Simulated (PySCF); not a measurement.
# PmF₂+: ligand-field states

What do calculations give for the ligand-field states of PmF₂+?

Computed with PySCF 2.14.0 and routines of our own; the level stands in each step. Atoms count from 0.

## (1) The system as given

3 atoms, charge 1, states of the metal's open shell are computed; geometry from: model geometry, bond lengths from ionic radii.

## (2) Ligand-field states: state-averaged CASSCF

Job settings and geometry (Å):

```
{"job": {"kind": "lf", "basis": {"metal": "x2c-TZVPall", "ligand": "x2c-SVPall"}, "nevpt": false}, "charge": 1, "metal": "Pm", "open_shell": "f4"}
Pm     0.000000     0.000000     0.000000
F      0.000000     0.000000     2.030000
F      0.000000     0.000000    -2.030000
```

Level: state-averaged CASSCF of the metal shell.

Launch:

```console
$ OMP_NUM_THREADS=1 python lf_run.py task.json out
```

One launch serves the whole session: the jobs run in the order shown.

The program printed:

```text
ValueError: cannot convert float NaN to integer
```

Run time: 11 s. Hardware: 1 thread of Intel Xeon Platinum 8488C, shared host; peak memory 0.33 GiB.

Diagnosis: The driver itself broke with the error shown; the message names no setting of the input.

## (3) Ligand-field states: state-averaged CASSCF (bond angle at 170°)

Job settings and geometry (Å):

```
{"job": {"kind": "lf", "basis": {"metal": "x2c-TZVPall", "ligand": "x2c-SVPall"}, "nevpt": false, "reuse": true}, "charge": 1, "metal": "Pm", "open_shell": "f4"}
Pm     0.000000     0.000000     0.000000
F      0.176926     0.000000     2.022275
F      0.176926     0.000000    -2.022275
```

With the program's defaults for keys left out, this is: state-averaged CASSCF of the metal f shell, state-interaction spin-orbit coupling.

The program printed:

```text
basis functions 132, electrons 78, active (4e, 7o)
stage 1: DIIS on the effective Fock matrix, level shift 0.30
cycle   1  E = -10214.9906369018  dE = -1.021e+04  max|g| = 1.027e+00
cycle   2  E = -10215.2708305311  dE = -2.802e-01  max|g| = 2.612e-01
cycle   3  E = -10215.2686122678  dE =  2.218e-03  max|g| = 1.979e-01
cycle   4  E = -10215.2944007767  dE = -2.579e-02  max|g| = 1.457e-01
cycle   5  E = -10215.3060242054  dE = -1.162e-02  max|g| = 1.159e-01
cycle   6  E = -10215.2750905443  dE =  3.093e-02  max|g| = 3.159e-01
cycle   7  E = -10215.1339816951  dE =  1.411e-01  max|g| = 7.385e-01
cycle   8  E = -10214.9407346073  dE =  1.932e-01  max|g| = 1.124e+00
cycle   9  E = -10214.1447250498  dE =  7.960e-01  max|g| = 1.832e+00
cycle  10  E = -10212.5219759956  dE =  1.623e+00  max|g| = 3.069e+00
cycle  11  E = -10210.2132155305  dE =  2.309e+00  max|g| = 4.189e+00
cycle  12  E = -10208.0569446730  dE =  2.156e+00  max|g| = 3.907e+00
cycle  13  E = -10206.8243836604  dE =  1.233e+00  max|g| = 2.730e+00
cycle  14  E = -10206.2381611737  dE =  5.862e-01  max|g| = 2.908e+00
cycle  15  E = -10205.7655933890  dE =  4.726e-01  max|g| = 3.020e+00
stage 2: quasi-Newton rotations from the point of smallest gradient
cycle  17  E = -10215.3101054151  dE = -4.081e-03  max|g| = 3.606e-02
cycle  18  E = -10215.3110724300  dE = -9.670e-04  max|g| = 1.698e-02
cycle  19  E = -10215.3111869709  dE = -1.145e-04  max|g| = 2.761e-03
cycle  20  E = -10215.3111975787  dE = -1.061e-05  max|g| = 7.740e-04
cycle  21  E = -10215.3111983625  dE = -7.838e-07  max|g| = 3.987e-04
cycle  22  E = -10215.3111984484  dE = -8.588e-08  max|g| = 8.101e-05
cycle  23  E = -10215.3111984549  dE = -6.530e-09  max|g| = 1.368e-05
cycle  24  E = -10215.3111984552  dE = -2.783e-10  max|g| = 2.704e-06
converged average energy = -10215.3111984552

 mult deg   label        CASSCF/cm-1   NEVPT2/cm-1
   5   1   5A1                 0.0
   5   1   5B1               238.0
   5   1   5A2               252.3
   5   1   5B1               256.7
   5   1   5A2               256.7
   5   2   5I                576.7
   5   2   5I                807.1
   5   1   5B1              1076.9
   5   1   5A2              1076.9
   5   2   5I               2669.1
   5   2   5F              14156.7
   5   2   5F              14796.6
   5   1   5A1             15370.6
   5   1   5B1             15941.2
   5   1   5A2             15967.5
   5   1   5B2             17360.9
   3   2   3K              17990.8
   3   2   3K              18025.8
   3   2   3K              18058.3
   3   1   3B2             18381.2
   3   2   3K              18417.6
   3   1   3A2             18462.8
   3   1   3B1             18466.5
   3   1   3B2             18612.3
   3   1   3A1             18612.4
   3   2   3K              18622.2
   3   1   3B1             22524.6
   3   1   3A2             22524.6
   3   1   3B2             22645.7
   3   1   3B1             22672.7
   3   1   3A2             22675.8
   3   2   3H              22729.8
   3   2   3H              22867.6
   3   2   3L              23334.7
   5   1   5A1             23349.8
   5   2   5G              23714.4
   5   1   5B1             23907.1
   5   1   5A2             23937.1
   3   1   3A1             23939.5
   3   1   3B1             24322.2
   3   1   3A2             24332.5
   3   2   3L              24408.6
   3   2   3G              24529.4
   3   1   3B1             24669.3
   3   1   3A2             24669.3
   3   1   3B1             24688.1
   3   1   3A2             24688.1
   3   2   3L              25254.9
   5   2   5G              25342.6
   3   1   3A1             25461.6
   5   1   5B1             25594.6
   5   1   5A2             25594.6
   3   1   3B1             25626.4
   3   1   3A2             25641.8
   3   1   3B2             26015.0
   3   1   3A1             26015.0
   3   2   3L              26117.9
   3   1   3B1             26323.9
   3   1   3A2             26323.9
   3   2   3L              26392.8

spin-orbit levels / cm-1
      0.00  x1  5A1 0.36 5B1 0.24 5A2 0.24
    182.47  x1  5B1 0.37 5A1 0.27 5I 0.21
    188.61  x1  5A2 0.38 5A1 0.26 5I 0.21
    229.31  x1  5I 0.29 5B1 0.29 5A2 0.29
    229.36  x1  5A2 0.29 5I 0.29 5B1 0.28
    475.70  x2  5I 0.28 5I 0.23 5B1 0.14
   1013.91  x2  5B1 0.27 5A2 0.27 5I 0.24
   1679.03  x1  5I 0.39 5A1 0.21 5A2 0.15
   1679.11  x1  5I 0.39 5A1 0.21 5A2 0.14
   1834.02  x1  5I 0.53 5B1 0.24 5A2 0.23
   1838.58  x1  5I 0.21 5A1 0.20 5B1 0.17
   1843.40  x1  5I 0.21 5A1 0.21 5A2 0.17
   1911.48  x1  5I 0.28 5B1 0.27 5A2 0.13
   1911.49  x1  5I 0.28 5A2 0.27 5B1 0.13
   2403.88  x2  5B1 0.29 5A2 0.29 5I 0.23
   2869.66  x2  5I 0.47 5I 0.21 5B1 0.11
   3429.93  x1  5A1 0.39 5I 0.22 5I 0.21
   3429.98  x1  5A1 0.39 5I 0.22 5I 0.22
   3437.77  x2  5I 0.32 5B1 0.19 5A2 0.17
   3504.76  x1  5A2 0.44 5B1 0.18 5B1 0.18
   3511.35  x1  5B1 0.43 5A2 0.19 5A2 0.18
   3560.19  x1  5I 0.74 5A1 0.25
   3938.44  x2  5I 0.34 5I 0.18 5B1 0.13
   4083.17  x2  5B1 0.33 5A2 0.33 5I 0.18
   4559.36  x2  5I 0.44 5I 0.33 5B1 0.10
   5260.36  x1  5I 0.29 5A1 0.28 5A2 0.13
   5260.44  x1  5I 0.46 5A2 0.29 5B1 0.24
   5262.57  x1  5A1 0.28 5I 0.28 5A2 0.12
   5285.00  x1  5A1 0.29 5A2 0.17 5B1 0.17
   5285.09  x1  5A1 0.29 5B1 0.17 5A2 0.17
```

Wall time 11 s (1 thread of Intel Xeon Platinum 8488C, shared host); peak memory 0.41 GiB.

Warnings kept with the result: spin Hamiltonian not valid, low-lying orbital states.

Key values:

| quantity | value |
| --- | --- |
| spin-orbit constant ζ | 1063 cm⁻¹ |

Powder susceptibility:

| T (K) | χT (cm³ K/mol) | μ(eff) |
| --- | --- | --- |
| 2 | 0.010 | 0.29 |
| 5 | 0.026 | 0.46 |
| 10 | 0.052 | 0.65 |
| 20 | 0.104 | 0.91 |
| 30 | 0.156 | 1.12 |
| 50 | 0.259 | 1.44 |
| 75 | 0.378 | 1.74 |
| 100 | 0.475 | 1.95 |
| 150 | 0.608 | 2.21 |
| 200 | 0.692 | 2.35 |
| 250 | 0.753 | 2.45 |
| 300 | 0.802 | 2.53 |

## (4) Ligand-field states: state-averaged CASSCF (bond angle at 160°)

Job settings and geometry (Å):

```
{"job": {"kind": "lf", "basis": {"metal": "x2c-TZVPall", "ligand": "x2c-SVPall"}, "nevpt": false, "reuse": true}, "charge": 1, "metal": "Pm", "open_shell": "f4"}
Pm     0.000000     0.000000     0.000000
F      0.352506     0.000000     1.999160
F      0.352506     0.000000    -1.999160
```

Method: state-averaged CASSCF of the metal f shell, state-interaction spin-orbit coupling.

The program printed:

```text
basis functions 132, electrons 78, active (4e, 7o)
start from the orbitals of the previous structure
stage 1: DIIS on the effective Fock matrix, level shift 0.30
cycle   1  E = -10214.7136034983  dE = -1.021e+04  max|g| = 2.512e+01
cycle   2  E = -10215.2719185542  dE = -5.583e-01  max|g| = 2.791e-01
cycle   3  E = -10215.2965884043  dE = -2.467e-02  max|g| = 1.332e-01
cycle   4  E = -10215.2786078951  dE =  1.798e-02  max|g| = 2.016e-01
cycle   5  E = -10215.2808099653  dE = -2.202e-03  max|g| = 2.005e-01
cycle   6  E = -10215.2894522134  dE = -8.642e-03  max|g| = 1.774e-01
cycle   7  E = -10215.2846383347  dE =  4.814e-03  max|g| = 1.832e-01
cycle   8  E = -10215.2770979135  dE =  7.540e-03  max|g| = 2.031e-01
cycle   9  E = -10215.2622846045  dE =  1.481e-02  max|g| = 2.368e-01
cycle  10  E = -10215.2038790131  dE =  5.841e-02  max|g| = 3.933e-01
cycle  11  E = -10214.9739792886  dE =  2.299e-01  max|g| = 7.744e-01
cycle  12  E = -10214.1575256542  dE =  8.165e-01  max|g| = 1.644e+00
cycle  13  E = -10211.9551664952  dE =  2.202e+00  max|g| = 3.148e+00
cycle  14  E = -10208.1653660896  dE =  3.790e+00  max|g| = 4.721e+00
cycle  15  E = -10202.8186981894  dE =  5.347e+00  max|g| = 6.295e+00
stage 2: quasi-Newton rotations from the point of smallest gradient
cycle  17  E = -10215.3112917786  dE = -1.470e-02  max|g| = 4.503e-02
cycle  18  E = -10215.3138883834  dE = -2.597e-03  max|g| = 2.611e-02
cycle  19  E = -10215.3144345839  dE = -5.462e-04  max|g| = 3.328e-03
cycle  20  E = -10215.3144616377  dE = -2.705e-05  max|g| = 1.283e-03
cycle  21  E = -10215.3144652150  dE = -3.577e-06  max|g| = 4.224e-04
cycle  22  E = -10215.3144655078  dE = -2.928e-07  max|g| = 2.423e-04
cycle  23  E = -10215.3144655514  dE = -4.354e-08  max|g| = 3.499e-05
cycle  24  E = -10215.3144655533  dE = -1.970e-09  max|g| = 7.846e-06
converged average energy = -10215.3144655533

 mult deg   label        CASSCF/cm-1   NEVPT2/cm-1
   5   1   5A1                 0.0
   5   1   5B1               175.7
   5   1   5A2               228.5
   5   1   5B1               303.2
   5   1   5A2               303.2
   5   2   5I                496.0
   5   2   5I                673.6
   5   1   5B1               887.9
   5   1   5A2               888.1
   5   2   5I               2373.7
   5   1   5B1             14161.9
   5   1   5A2             14161.9
   5   2   5F              14747.7
   5   1   5A1             15308.9
   5   1   5B1             15804.4
   5   1   5A2             15904.2
   5   1   5B2             17063.2
   3   2   3K              17933.9
   3   2   3K              17945.7
   3   2   3K              18025.4
   3   1   3B2             18321.8
   3   1   3A1             18321.8
   3   1   3B2             18331.1
   3   1   3A2             18387.0
   3   1   3B1             18399.0
   3   1   3K              18502.7
   3   2   3K              18503.0
   3   1   3A1             18504.3
   3   1   3B1             22510.8
   3   1   3A2             22510.9
   3   1   3B2             22590.7
   3   1   3B1             22611.4
   3   1   3A2             22621.5
   3   2   3H              22658.7
   3   2   3H              22870.0
   5   1   5A1             23321.6
   3   2   3L              23392.0
   5   1   5B2             23610.6
   5   1   5A1             23610.6
   5   1   5B1             23776.5
   5   1   5A2             23890.4
   3   1   3A1             23966.5
   3   1   3B1             24269.0
   3   1   3A2             24306.7
   3   1   3B1             24382.1
   3   1   3A2             24382.1
   3   2   3G              24477.1
   3   1   3B1             24587.0
   3   1   3A2             24587.0
   3   1   3B1             24666.4
   3   1   3A2             24666.6
   5   2   5G              25072.6
   3   2   3L              25191.9
   5   1   5B1             25312.0
   5   1   5A2             25312.0
   3   1   3A1             25455.3
   3   1   3B1             25567.2
   3   1   3A2             25624.1
   3   1   3B2             25896.3
   3   1   3A1             25897.3

spin-orbit levels / cm-1
      0.00  x1  5A1 0.35 5B1 0.25 5A2 0.24
    148.17  x1  5B1 0.36 5A1 0.26 5I 0.19
    170.41  x1  5A2 0.37 5A1 0.23 5I 0.20
    255.91  x1  5I 0.27 5B1 0.26 5A2 0.26
    256.34  x1  5A2 0.26 5B1 0.26 5I 0.26
    402.98  x1  5I 0.27 5I 0.23 5B1 0.15
    403.04  x1  5I 0.28 5I 0.23 5A2 0.15
   1004.01  x2  5B1 0.25 5A2 0.25 5I 0.23
   1664.94  x1  5I 0.39 5A1 0.20 5A2 0.17
   1666.04  x1  5I 0.36 5A1 0.20 5A2 0.15
   1768.65  x1  5A1 0.20 5I 0.18 5B1 0.16
   1780.47  x1  5I 0.52 5B1 0.25 5A2 0.20
   1785.58  x1  5A1 0.22 5A2 0.18 5B1 0.18
   1866.87  x1  5B1 0.27 5I 0.26 5A2 0.14
   1867.20  x1  5A2 0.27 5I 0.26 5B1 0.14
   2402.88  x2  5B1 0.28 5A2 0.28 5I 0.22
   2701.61  x2  5I 0.51 5I 0.20 5B1 0.10
   3395.68  x1  5A1 0.38 5I 0.25 5I 0.19
   3396.42  x1  5A1 0.39 5I 0.23 5I 0.20
   3419.80  x1  5I 0.29 5B1 0.24 5I 0.17
   3420.06  x1  5I 0.30 5B1 0.21 5I 0.17
   3443.60  x1  5A2 0.50 5B1 0.16 5A2 0.16
   3465.91  x1  5B1 0.39 5A2 0.21 5A2 0.19
   3495.22  x1  5I 0.71 5A1 0.25 5I 0.03
   3831.95  x2  5I 0.28 5I 0.19 5B1 0.14
   4093.72  x2  5B1 0.31 5A2 0.31 5I 0.18
   4406.00  x2  5I 0.48 5I 0.29 5B1 0.10
   5212.30  x1  5I 0.39 5A2 0.33 5B1 0.21
   5214.67  x1  5I 0.29 5A1 0.26 5A2 0.14
   5221.47  x1  5A1 0.28 5I 0.26 5A2 0.13
```

Wall time 10 s (1 thread of Intel Xeon Platinum 8488C, shared host); peak memory 0.41 GiB.

Warnings kept with the result: spin Hamiltonian not valid, low-lying orbital states.

In short:

| quantity | value |
| --- | --- |
| spin-orbit constant ζ | 1063 cm⁻¹ |

Powder susceptibility:

| T (K) | χT (cm³ K/mol) | μ(eff) |
| --- | --- | --- |
| 2 | 0.013 | 0.32 |
| 20 | 0.126 | 1.00 |
| 100 | 0.541 | 2.08 |
| 300 | 0.843 | 2.60 |

## (5) Ligand-field states: state-averaged CASSCF (bond angle at 150°)

Job settings and geometry (Å):

```
{"job": {"kind": "lf", "basis": {"metal": "x2c-TZVPall", "ligand": "x2c-SVPall"}, "nevpt": false, "reuse": true}, "charge": 1, "metal": "Pm", "open_shell": "f4"}
Pm     0.000000     0.000000     0.000000
F      0.525403     0.000000     1.960829
F      0.525403     0.000000    -1.960829
```

Method: state-averaged CASSCF of the metal f shell, state-interaction spin-orbit coupling.

The program printed:

```text
basis functions 132, electrons 78, active (4e, 7o)
start from the orbitals of the previous structure
stage 1: DIIS on the effective Fock matrix, level shift 0.30
cycle   1  E = -10214.7185256743  dE = -1.021e+04  max|g| = 2.615e+01
cycle   2  E = -10215.2770384679  dE = -5.585e-01  max|g| = 2.526e-01
cycle   3  E = -10215.2995081970  dE = -2.247e-02  max|g| = 1.549e-01
cycle   4  E = -10215.2837504771  dE =  1.576e-02  max|g| = 2.169e-01
cycle   5  E = -10215.2859869782  dE = -2.237e-03  max|g| = 2.189e-01
cycle   6  E = -10215.2948064854  dE = -8.820e-03  max|g| = 1.914e-01
cycle   7  E = -10215.2913714995  dE =  3.435e-03  max|g| = 1.923e-01
cycle   8  E = -10215.2864426475  dE =  4.929e-03  max|g| = 2.074e-01
cycle   9  E = -10215.2779894768  dE =  8.453e-03  max|g| = 2.297e-01
cycle  10  E = -10215.2281308719  dE =  4.986e-02  max|g| = 3.442e-01
cycle  11  E = -10215.0450338464  dE =  1.831e-01  max|g| = 6.724e-01
cycle  12  E = -10214.4535297446  dE =  5.915e-01  max|g| = 1.430e+00
cycle  13  E = -10212.4675212357  dE =  1.986e+00  max|g| = 2.855e+00
cycle  14  E = -10208.8703222539  dE =  3.597e+00  max|g| = 4.488e+00
cycle  15  E = -10204.3059612583  dE =  4.564e+00  max|g| = 5.956e+00
stage 2: quasi-Newton rotations from the point of smallest gradient
cycle  17  E = -10215.3154152367  dE = -1.591e-02  max|g| = 4.745e-02
cycle  18  E = -10215.3182066576  dE = -2.791e-03  max|g| = 2.735e-02
cycle  19  E = -10215.3188112718  dE = -6.046e-04  max|g| = 3.869e-03
cycle  20  E = -10215.3188389282  dE = -2.766e-05  max|g| = 9.760e-04
cycle  21  E = -10215.3188423108  dE = -3.383e-06  max|g| = 4.640e-04
cycle  22  E = -10215.3188425897  dE = -2.789e-07  max|g| = 2.491e-04
cycle  23  E = -10215.3188426320  dE = -4.227e-08  max|g| = 3.160e-05
cycle  24  E = -10215.3188426337  dE = -1.723e-09  max|g| = 8.561e-06
converged average energy = -10215.3188426337

 mult deg   label        CASSCF/cm-1   NEVPT2/cm-1
   5   1   5A1                 0.0
   5   1   5B1                89.1
   5   1   5A2               192.4
   5   2   5I                349.9
   5   1   5B1               367.6
   5   1   5A2               367.7
   5   1   5A1               519.7
   5   1   5B2               523.0
   5   1   5B1               635.8
   5   1   5A2               637.9
   5   2   5I               1973.4
   5   1   5B1             14177.5
   5   1   5A2             14177.5
   5   1   5A1             14690.2
   5   1   5B2             14695.6
   5   1   5A1             15219.6
   5   1   5B1             15612.0
   5   1   5A2             15818.4
   5   1   5B2             16651.7
   3   2   3K              17806.6
   3   2   3K              17881.2
   3   2   3K              17971.7
   3   1   3B2             18182.4
   3   1   3A1             18182.5
   3   1   3B2             18253.3
   3   1   3A2             18273.0
   3   1   3B1             18289.2
   3   1   3A2             18337.8
   3   1   3B1             18341.7
   3   1   3B2             18352.2
   3   1   3A1             18354.8
   3   1   3B1             22483.0
   3   1   3A2             22485.5
   3   1   3B2             22509.3
   3   1   3B1             22530.7
   3   1   3A2             22543.9
   3   1   3A1             22557.8
   3   1   3B2             22562.4
   3   2   3H              22874.0
   5   1   5A1             23299.0
   3   2   3L              23477.5
   5   1   5B2             23482.0
   5   1   5A1             23482.4
   5   1   5B1             23600.5
   5   1   5A2             23833.9
   3   1   3A1             24003.3
   3   1   3B1             24194.1
   3   1   3A2             24268.3
   3   1   3B1             24307.2
   3   1   3A2             24307.4
   3   1   3A1             24402.8
   3   1   3B2             24404.8
   3   1   3B1             24487.3
   3   1   3A2             24487.4
   3   1   3B1             24645.6
   3   1   3A2             24646.6
   5   1   5A1             24703.6
   5   1   5B2             24705.8
   5   1   5B1             24927.4
   5   1   5A2             24928.4

spin-orbit levels / cm-1
      0.00  x1  5A1 0.34 5B1 0.25 5A2 0.23
     97.71  x1  5B1 0.35 5A1 0.25 5I 0.12
    140.62  x1  5A2 0.36 5A1 0.19 5I 0.16
    282.64  x1  5B1 0.24 5A2 0.23 5I 0.20
    283.69  x1  5A2 0.23 5B1 0.23 5I 0.18
    300.99  x1  5I 0.27 5A1 0.20 5B1 0.17
    302.16  x1  5I 0.27 5B2 0.19 5A2 0.17
    967.46  x1  5A2 0.23 5I 0.23 5B1 0.22
    967.53  x1  5B1 0.23 5I 0.23 5A2 0.22
   1645.57  x1  5I 0.39 5A2 0.23 5A1 0.16
   1650.56  x1  5I 0.26 5A1 0.19 5A1 0.15
   1680.10  x1  5A1 0.20 5B1 0.18 5B1 0.15
   1710.03  x1  5B1 0.28 5B2 0.24 5A1 0.23
   1711.72  x1  5A1 0.25 5A2 0.20 5B1 0.19
   1815.80  x1  5B1 0.25 5A2 0.16 5B1 0.15
   1816.86  x1  5A2 0.25 5B2 0.16 5B1 0.15
   2382.97  x2  5B1 0.25 5A2 0.25 5I 0.22
   2466.82  x2  5I 0.52 5I 0.16 5B1 0.10
   3350.08  x1  5I 0.35 5A1 0.34 5A1 0.11
   3354.03  x1  5A1 0.38 5I 0.20 5B2 0.17
   3363.06  x1  5A2 0.37 5B1 0.29 5A2 0.14
   3393.39  x1  5B1 0.41 5B2 0.18 5B1 0.13
   3401.59  x1  5I 0.25 5A2 0.25 5A1 0.19
   3411.16  x1  5A2 0.31 5A2 0.16 5B1 0.16
   3412.21  x1  5A1 0.29 5A1 0.28 5B2 0.28
   3712.18  x1  5I 0.21 5A2 0.16 5B1 0.15
   3712.20  x1  5I 0.21 5B1 0.16 5A2 0.15
   4087.55  x2  5B1 0.29 5A2 0.29 5I 0.24
   4185.41  x2  5I 0.50 5I 0.21 5B1 0.09
   5150.91  x1  5A2 0.35 5B1 0.20 5I 0.17
```

It took 10 s on 1 thread of Intel Xeon Platinum 8488C, shared host; peak memory 0.41 GiB.

Warnings kept with the result: spin Hamiltonian not valid, low-lying orbital states.

Key values:

| quantity | value |
| --- | --- |
| spin-orbit constant ζ | 1062 cm⁻¹ |

Powder susceptibility:

| T (K) | χT (cm³ K/mol) | μ(eff) |
| --- | --- | --- |
| 2 | 0.018 | 0.38 |
| 20 | 0.181 | 1.20 |
| 100 | 0.645 | 2.27 |
| 300 | 0.889 | 2.67 |

[end of part 1 of 2]
